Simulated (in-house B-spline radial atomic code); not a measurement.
# Cm³⁺: excited configurations

Wanted: excitation energies of Cm³⁺ as differences of total energies (ΔSCF).

Method: scalar-relativistic (spin-free one-electron X2C) M06-2X, spin-polarised, spherical density, exact exchange averaged over the configuration, Fermi nucleus, basis-set limit. Code: in-house B-spline radial atomic code version 1.

## 1. The atom as given

```
element       : curium (Z = 96)
charge        : +3
electrons     : 93
configuration : [Rn] 5f7
Hamiltonian   : scalar-relativistic (X2C)
nucleus       : Fermi, rms radius 5.815 fm
```

Outer shells as boxes (Hund's rule):

[Rn] 5f7
```
[Rn] core
5f [↑ ][↑ ][↑ ][↑ ][↑ ][↑ ][↑ ]
```

Where spins are not typed, each open shell is filled with up spins first.

## 2. The base configuration

Input settings:

```ini
Z = 96
electrons = 93.0
configuration = [Rn] 5f7
hamiltonian = x2c
method = m062x
spin_polarised = True
nucleus = fermi
rms_radius = 5.815319278795736
mass_number = 247
atomic_mass = 247.070352678
speed_of_light = 137.035999084
exact_exchange = averaged over the configuration
```

On the command line:

```
$ python run_scf.py task.json out
```

The settings of every run stand in task.json; they run in order.

The program writes no log. Results of the run, from its result record (rounded, main fields):

```text
{
  "status": "converged",
  "warnings": ["states collapsed into the nucleus by a negative tau potential were left out of the aufbau"],
  "scf [iteration, energy, orbital gradient]": [
    [1, -31238.0435524, 0.328],
    [2, -31238.0763284, 0.00506],
    [3, -31238.0769426, 0.00185],
    [4, -31238.0769539, 0.000873],
    [5, -31238.0769585, 0.000433],
    [6, -31238.0769596, 0.000424],
    [7, -31238.0769607, 0.000515],
    [8, -31238.0769532, 0.000822],
    [9, -31238.0769604, 0.000503],
    [10, -31238.0769618, 0.000561],
    [11, -31238.0769617, 0.000597],
    [12, -31238.0769616, 0.000706],
    [13, -31238.0769553, 0.00115],
    [14, -31238.0769431, 0.00238],
    [15, -31238.0769492, 0.000771],
    [16, -31238.0769566, 0.000684],
    [17, -31238.0769541, 0.000754],
    [18, -31238.0769525, 0.00115],
    [19, -31238.0769301, 0.00248],
    [20, -31238.0769576, 0.000764],
    [21, -31238.07696, 0.000514],
    [22, -31238.0769601, 0.000585],
    [23, -31238.0769574, 0.000454],
    [24, -31238.0769447, 0.00162],
    [25, -31238.0769602, 0.000624],
    [26, -31238.0769611, 0.000489],
    [27, -31238.0769607, 0.000535],
    [28, -31238.0769609, 0.00051],
    [29, -31238.0769608, 0.000561],
    [30, -31238.0769601, 0.000491],
    [31, -31238.0769618, 0.000544],
    [32, -31238.0769628, 0.000402],
    [33, -31238.0769617, 0.000503],
    [34, -31238.0769632, 0.000888],
    [35, -31238.0769648, 0.000601],
    [36, -31238.076966, 0.000564],
    [37, -31238.076967, 0.000397],
    [38, -31238.0769672, 0.000455],
    [39, -31238.0769662, 0.000474],
    [40, -31238.0769634, 0.000441],
    [41, -31238.0769662, 0.000607],
    [42, -31238.0769656, 0.000884],
    [43, -31238.076963, 0.000338],
    [44, -31238.0769579, 0.00156],
    [45, -31238.0769589, 0.0014],
    "... 25 more rows left out ..."
  ],
  "energy [hartree]": {"total": -31238.0769632, "kinetic": 39194.6822733, "nuclear": -81440.2046833, "coulomb": 11536.7085904, "exact_exchange": -279.405366006, "xc": -249.85777755},
  "orbitals [hartree, bohr; first row names the columns]": [
    ["name", "occ", "eps", "<r>", "<r^2>", "<1/r>", "r_max"],
    ["1s up", 1.0, -4726.7047, 0.011834, 0.0002042, 155.39, 0.0064051],
    ["1s down", 1.0, -4726.7048, 0.011834, 0.0002042, 155.39, 0.0064051],
    ["2s up", 1.0, -901.63811, 0.05265, 0.0033608, 37.412, 0.044955],
    ["2s down", 1.0, -901.6366, 0.052649, 0.0033608, 37.413, 0.044955],
    ["2p up", 3.0, -745.41001, 0.049729, 0.0030522, 26.265, 0.038119],
    ["2p down", 3.0, -745.40859, 0.049728, 0.0030521, 26.265, 0.038119],
    ["3s up", 1.0, -232.94659, 0.13805, 0.02198, 13.081, 0.12846],
    ["3s down", 1.0, -232.9154, 0.13804, 0.021978, 13.082, 0.12846],
    ["3p up", 3.0, -189.69875, 0.14258, 0.02372, 10.19, 0.1314],
    ["3p down", 3.0, -189.66137, 0.14258, 0.023718, 10.19, 0.13139],
    ["3d up", 5.0, -151.3756, 0.1311, 0.020099, 9.1367, 0.10793],
    ["3d down", 5.0, -151.33162, 0.13109, 0.020094, 9.1378, 0.10791],
    ["4s up", 1.0, -62.290239, 0.29912, 0.1012, 5.4863, 0.28564],
    ["4s down", 1.0, -62.262639, 0.29913, 0.1012, 5.4859, 0.28567],
    ["4p up", 3.0, -48.023851, 0.3223, 0.11815, 4.482, 0.30553],
    ["4p down", 3.0, -47.99668, 0.32228, 0.11813, 4.4819, 0.30555],
    ["4d up", 5.0, -33.549228, 0.33512, 0.12928, 3.9709, 0.30948],
    ["4d down", 5.0, -33.519656, 0.33502, 0.12917, 3.9714, 0.3095],
    ["5s up", 1.0, -15.259313, 0.61393, 0.42188, 2.4328, 0.58629],
    ["5s down", 1.0, -15.161564, 0.61303, 0.42074, 2.439, 0.58536],
    ["5p up", 3.0, -10.624352, 0.69064, 0.53619, 2.0073, 0.64997],
    ["5p down", 3.0, -10.483998, 0.68908, 0.5338, 2.0137, 0.6485],
    ["4f up", 7.0, -18.902299, 0.3274, 0.12486, 3.6137, 0.26592],
    ["4f down", 7.0, -18.842957, 0.32756, 0.12496, 3.6116, 0.26619],
    ["5d up", 5.0, -5.7303466, 0.8107, 0.74739, 1.6447, 0.73386],
    ["5d down", 5.0, -5.4918764, 0.80676, 0.73989, 1.6539, 0.73159],
    ["6s up", 1.0, -3.2572799, 1.3432, 2.0126, 1.0114, 1.2346],
    ["6s down", 1.0, -3.1154339, 1.3529, 2.0451, 1.0046, 1.2383],
    ["6p up", 3.0, -2.044561, 1.6167, 2.9283, 0.80754, 1.4632],
    ["6p down", 3.0, -1.9195883, 1.6567, 3.0811, 0.78535, 1.4822],
    ["5f up", 7.0, -1.3409282, 1.1828, 1.6772, 1.1113, 0.92063]
  ],
  "sum_r [bohr^k]": {"-1": 898.0204, "1": 47.58686, "2": 49.68009}
}
```

Run time: 2.6 s. Hardware: 1 thread, shared host.

Meta-GGA runs start from a PBE run whose iterations are not counted.

## 3. [Xe] 4f14 5d10 5f8 6s2 6p5

Settings: those of step 2 with these lines changed.

```diff
@@ -2,3 +2,3 @@
 electrons = 93.0
-configuration = [Rn] 5f7
+configuration = [Xe] 4f14 5d10 5f8 6s2 6p5
 hamiltonian = x2c
```

Main fields:

```text
{
  "status": "converged",
  "warnings": ["states collapsed into the nucleus by a negative tau potential were left out of the aufbau"],
  "scf [iteration, energy, orbital gradient]": [
    [1, -31237.243642, 0.328],
    [2, -31237.2764137, 0.00579],
    [3, -31237.2772543, 0.00206],
    [4, -31237.2772742, 0.000807],
    [5, -31237.2772795, 0.000433],
    [6, -31237.2772805, 0.000423],
    [7, -31237.2772814, 0.000484],
    [8, -31237.2772784, 0.000393],
    [9, -31237.2761119, 0.00837],
    [10, -31237.2771256, 0.00326],
    [11, -31237.2771809, 0.0031],
    [12, -31237.2772133, 0.00238],
    [13, -31237.2772121, 0.00233],
    [14, -31237.2760209, 0.00954],
    [15, -31237.2766348, 0.00679],
    [16, -31237.2770868, 0.00317],
    [17, -31237.2772299, 0.00221],
    [18, -31237.2772559, 0.00201],
    [19, -31237.2772305, 0.00201],
    [20, -31237.2770881, 0.0045],
    [21, -31237.2769335, 0.0059],
    [22, -31237.2760056, 0.0105],
    [23, -31237.2772766, 0.000791],
    [24, -31237.2772774, 0.000675],
    [25, -31237.2772714, 0.00139],
    [26, -31237.2772719, 0.00149],
    [27, -31237.2765638, 0.00706],
    [28, -31237.2772693, 0.00157],
    [29, -31237.2772847, 0.000756],
    [30, -31237.2772869, 0.000346],
    [31, -31237.2772872, 0.00041],
    [32, -31237.2772877, 0.000305],
    [33, -31237.2772889, 0.000169],
    [34, -31237.2772889, 0.000159],
    [35, -31237.2772892, 0.000172],
    [36, -31237.2772892, 0.00016],
    [37, -31237.2772891, 0.000173],
    [38, -31237.2772892, 0.000188],
    [39, -31237.2772892, 0.000206],
    [40, -31237.2772894, 0.000203],
    [41, -31237.2772902, 0.000415],
    [42, -31237.2772901, 0.000309],
    [43, -31237.2772372, 0.00311],
    [44, -31237.2772899, 0.000705],
    [45, -31237.27729, 0.000648],
    "... 11 more rows left out ..."
  ],
  "energy [hartree]": {"total": -31237.2772906, "kinetic": 39193.1290273, "nuclear": -81445.4894752, "coulomb": 11544.0612921, "exact_exchange": -279.066872226, "xc": -249.911262557},
  "orbitals [hartree, bohr; first row names the columns]": [
    ["name", "occ", "eps", "<r>"],
    ["1s up", 1.0, -4726.6464, 0.011834],
    ["1s down", 1.0, -4726.6435, 0.011834],
    ["2s up", 1.0, -901.55976, 0.052649],
    ["2s down", 1.0, -901.55699, 0.052649],
    ["2p up", 3.0, -745.33318, 0.049728],
    ["2p down", 3.0, -745.32949, 0.049728],
    ["3s up", 1.0, -232.84834, 0.13805],
    ["3s down", 1.0, -232.82026, 0.13804],
    ["3p up", 3.0, -189.60034, 0.14258],
    ["3p down", 3.0, -189.56652, 0.14258],
    ["3d up", 5.0, -151.27765, 0.1311],
    ["3d down", 5.0, -151.23992, 0.13109],
    ["4s up", 1.0, -62.193615, 0.29913],
    ["4s down", 1.0, -62.166989, 0.29913],
    ["4p up", 3.0, -47.927765, 0.3223],
    ["4p down", 3.0, -47.900676, 0.32229],
    ["4d up", 5.0, -33.453064, 0.33512],
    ["4d down", 5.0, -33.425862, 0.33503],
    ["5s up", 1.0, -15.159294, 0.61409],
    ["5s down", 1.0, -15.070731, 0.61336],
    ["5p up", 3.0, -10.525855, 0.69118],
    ["5p down", 3.0, -10.400122, 0.69022],
    ["4f up", 7.0, -18.8032, 0.32742],
    ["4f down", 7.0, -18.752201, 0.32756],
    ["5d up", 5.0, -5.6381584, 0.81288],
    ["5d down", 5.0, -5.4300365, 0.80828],
    ["5f up", 7.0, -1.2797006, 1.2082],
    ["5f down", 1.0, -1.1375585, 1.2442],
    ["6s up", 1.0, -3.2141907, 1.352],
    ["6s down", 1.0, -3.0285225, 1.3527],
    ["6p up", 3.0, -2.0209481, 1.6308],
    ["6p down", 2.0, -1.8747534, 1.6667]
  ],
  "sum_r [bohr^k]": {"-1": 898.0754, "1": 47.4471, "2": 49.36529},
  "energy_minus_base [hartree]": 0.799672577
}
```

Run time: 2.3 s. Hardware: 1 thread, shared host.

energy_minus_base is the energy less that of the reference run.

## 4. [Rn] 5f6 7d1

Settings: those of step 3 with these lines changed.

```diff
@@ -2,3 +2,3 @@
 electrons = 93.0
-configuration = [Xe] 4f14 5d10 5f8 6s2 6p5
+configuration = [Rn] 5f6 7d1
 hamiltonian = x2c
```

Main fields:

```text
{
  "status": "converged",
  "warnings": ["states collapsed into the nucleus by a negative tau potential were left out of the aufbau"],
  "scf [iteration, energy, orbital gradient]": [
    [1, -31237.1892192, 0.328],
    [2, -31237.2154943, 0.0204],
    [3, -31237.2273043, 0.0115],
    [4, -31237.2261427, 0.0127],
    [5, -31237.215075, 0.0243],
    [6, -31237.2278743, 0.00685],
    [7, -31237.2286689, 0.00254],
    [8, -31237.2288376, 0.00219],
    [9, -31237.2288959, 0.00201],
    [10, -31237.2289334, 0.000559],
    [11, -31237.2289268, 0.000771],
    [12, -31237.2289009, 0.00178],
    [13, -31237.2288174, 0.00268],
    [14, -31237.2287096, 0.00274],
    [15, -31237.2288104, 0.00218],
    [16, -31237.2287794, 0.00337],
    [17, -31237.2288159, 0.00213],
    [18, -31237.2286273, 0.00463],
    [19, -31237.2289084, 0.000994],
    [20, -31237.2288408, 0.0022],
    [21, -31237.2288947, 0.00147],
    [22, -31237.2289237, 0.000991],
    [23, -31237.2289167, 0.000852],
    [24, -31237.2289183, 0.00152],
    [25, -31237.2289261, 0.00135],
    [26, -31237.2289284, 0.000896],
    [27, -31237.2289241, 0.000785],
    [28, -31237.2289129, 0.000774],
    [29, -31237.2288989, 0.00123],
    [30, -31237.2289204, 0.000345],
    [31, -31237.2289211, 0.000434],
    [32, -31237.2289207, 0.000584],
    [33, -31237.2289172, 0.00128],
    [34, -31237.1725414, 0.0669],
    [35, -31237.2289038, 0.000968],
    [36, -31237.2289252, 0.000881],
    [37, -31237.2289303, 0.00101],
    [38, -31237.2289326, 0.000683],
    [39, -31237.2289331, 0.000678],
    [40, -31237.2289305, 0.000731],
    [41, -31237.2289344, 0.0005],
    [42, -31237.2289348, 0.000459],
    [43, -31237.2289359, 0.000569],
    [44, -31237.2289346, 0.000586],
    [45, -31237.2289305, 0.000772],
    "... 18 more rows left out ..."
  ],
  "energy [hartree]": {"total": -31237.2289375, "kinetic": 39194.438519, "nuclear": -81402.3203064, "coulomb": 11499.0834022, "exact_exchange": -278.826806752, "xc": -249.60374554},
  "orbitals [hartree, bohr; first row names the columns]": [
    ["name", "occ", "eps", "<r>"],
    ["1s up", 1.0, -4727.104, 0.011834],
    ["1s down", 1.0, -4727.1041, 0.011834],
    ["2s up", 1.0, -902.05041, 0.05265],
    ["2s down", 1.0, -902.04875, 0.05265],
    ["2p up", 3.0, -745.82155, 0.049729],
    ["2p down", 3.0, -745.81991, 0.049729],
    ["3s up", 1.0, -233.37148, 0.13805],
    ["3s down", 1.0, -233.34266, 0.13804],
    ["3p up", 3.0, -190.12302, 0.14258],
    ["3p down", 3.0, -190.08855, 0.14258],
    ["3d up", 5.0, -151.79825, 0.13111],
    ["3d down", 5.0, -151.75767, 0.13109],
    ["4s up", 1.0, -62.712254, 0.29911],
    ["4s down", 1.0, -62.686533, 0.29912],
    ["4p up", 3.0, -48.445206, 0.32228],
    ["4p down", 3.0, -48.419783, 0.32227],
    ["4d up", 5.0, -33.969885, 0.3351],
    ["4d down", 5.0, -33.942107, 0.33501],
    ["5s up", 1.0, -15.670618, 0.61355],
    ["5s down", 1.0, -15.581911, 0.61279],
    ["5p up", 3.0, -11.02768, 0.6898],
    ["5p down", 3.0, -10.900852, 0.68846],
    ["4f up", 7.0, -19.321599, 0.32749],
    ["4f down", 7.0, -19.266901, 0.32752],
    ["5d up", 5.0, -6.1136097, 0.80754],
    ["5d down", 5.0, -5.8990697, 0.8043],
    ["6s up", 1.0, -3.5868866, 1.3235],
    ["6s down", 1.0, -3.4567811, 1.3322],
    ["6p up", 3.0, -2.3275516, 1.575],
    ["6p down", 3.0, -2.2131746, 1.608],
    ["5f up", 6.0, -1.693775, 1.1385],
    ["7d up", 1.0, -0.53475286, 4.9886]
  ],
  "sum_r [bohr^k]": {"-1": 897.6266, "1": 50.78182, "2": 73.42184},
  "energy_minus_base [hartree]": 0.848025683
}
```

Wall time 2.7 s (1 thread, shared host).

## 5. [Xe] 4f13 5d10 5f7 6s2 6p6 7d1

Settings: those of step 4 with these lines changed.

```diff
@@ -2,3 +2,3 @@
 electrons = 93.0
-configuration = [Rn] 5f6 7d1
+configuration = [Xe] 4f13 5d10 5f7 6s2 6p6 7d1
 hamiltonian = x2c
```

Main fields:

```text
{
  "status": "converged",
  "warnings": ["states collapsed into the nucleus by a negative tau potential were left out of the aufbau"],
  "scf [iteration, energy, orbital gradient]": [
    [1, -31219.7733083, 0.327],
    [2, -31219.7984465, 0.0204],
    [3, -31219.8116258, 0.0109],
    [4, -31219.810401, 0.0121],
    [5, -31219.7993774, 0.0246],
    [6, -31219.8120095, 0.00705],
    [7, -31219.8127231, 0.00235],
    [8, -31219.8128999, 0.00189],
    [9, -31219.8129387, 0.00192],
    [10, -31219.8129756, 0.000567],
    [11, -31219.8129635, 0.00115],
    [12, -31219.8129264, 0.00221],
    [13, -31219.8129522, 0.00093],
    [14, -31219.8127499, 0.00275],
    [15, -31219.8126576, 0.00398],
    [16, -31219.8126101, 0.00451],
    [17, -31219.8121616, 0.00727],
    [18, -31219.8125056, 0.00689],
    [19, -31219.8129658, 0.000998],
    [20, -31219.812972, 0.00104],
    [21, -31219.8125413, 0.00662],
    [22, -31219.8129139, 0.00158],
    [23, -31219.8129389, 0.00172],
    [24, -31219.8129605, 0.00158],
    [25, -31219.8129657, 0.00171],
    [26, -31219.8129672, 0.00177],
    [27, -31219.8129688, 0.00153],
    [28, -31219.8129732, 0.00154],
    [29, -31219.8129756, 0.000483],
    [30, -31219.8129768, 0.000507],
    [31, -31219.812978, 0.000435],
    [32, -31219.812979, 0.000388],
    [33, -31219.8129802, 0.000336],
    [34, -31219.8129773, 0.000485],
    [35, -31219.8129802, 0.000229],
    [36, -31219.8129801, 0.000218],
    [37, -31219.8129302, 0.00326],
    [38, -31219.812719, 0.00415],
    [39, -31219.8129786, 0.00151],
    [40, -31219.8129797, 0.000227],
    [41, -31219.8129797, 0.00103],
    [42, -31219.8129788, 0.00101],
    [43, -31219.8129797, 0.00123],
    [44, -31219.8129793, 0.00022],
    [45, -31219.8129785, 0.000443],
    "... 20 more rows left out ..."
  ],
  "energy [hartree]": {"total": -31219.8129793, "kinetic": 39179.9206611, "nuclear": -81310.5174666, "coulomb": 11437.2199574, "exact_exchange": -277.471104664, "xc": -248.965026633},
  "orbitals [hartree, bohr; first row names the columns]": [
    ["name", "occ", "eps", "<r>"],
    ["1s up", 1.0, -4728.0822, 0.011834],
    ["1s down", 1.0, -4728.0823, 0.011834],
    ["2s up", 1.0, -903.09617, 0.052652],
    ["2s down", 1.0, -903.09092, 0.052651],
    ["2p up", 3.0, -746.86317, 0.049732],
    ["2p down", 3.0, -746.85793, 0.049731],
    ["3s up", 1.0, -234.518, 0.13805],
    ["3s down", 1.0, -234.43272, 0.13803],
    ["3p up", 3.0, -191.26889, 0.14258],
    ["3p down", 3.0, -191.16544, 0.14255],
    ["3d up", 5.0, -152.94324, 0.13111],
    ["3d down", 5.0, -152.82217, 0.13105],
    ["4s up", 1.0, -63.638273, 0.29839],
    ["4s down", 1.0, -63.515071, 0.29843],
    ["4p up", 3.0, -49.315322, 0.32117],
    ["4p down", 3.0, -49.189549, 0.32123],
    ["4d up", 5.0, -34.810136, 0.33333],
    ["4d down", 5.0, -34.660458, 0.33338],
    ["5s up", 1.0, -16.01144, 0.60856],
    ["5s down", 1.0, -15.870399, 0.60798],
    ["5p up", 3.0, -11.301509, 0.68282],
    ["5p down", 3.0, -11.12025, 0.68192],
    ["4f up", 7.0, -20.209502, 0.32415],
    ["4f down", 6.0, -20.064691, 0.32454],
    ["5d up", 5.0, -6.325742, 0.79556],
    ["5d down", 5.0, -6.0491115, 0.79337],
    ["5f up", 7.0, -1.7885031, 1.099],
    ["6s up", 1.0, -3.6327977, 1.3118],
    ["6s down", 1.0, -3.4825754, 1.3225],
    ["6p up", 3.0, -2.3568276, 1.5596],
    ["6p down", 3.0, -2.2262959, 1.5971],
    ["7d up", 1.0, -0.53713045, 4.963]
  ],
  "sum_r [bohr^k]": {"-1": 896.6747, "1": 50.95932, "2": 73.13242},
  "energy_minus_base [hartree]": 18.2639839
}
```

Run time: 2.7 s. Hardware: 1 thread, shared host.

(Part 1 of 2 ends here.)
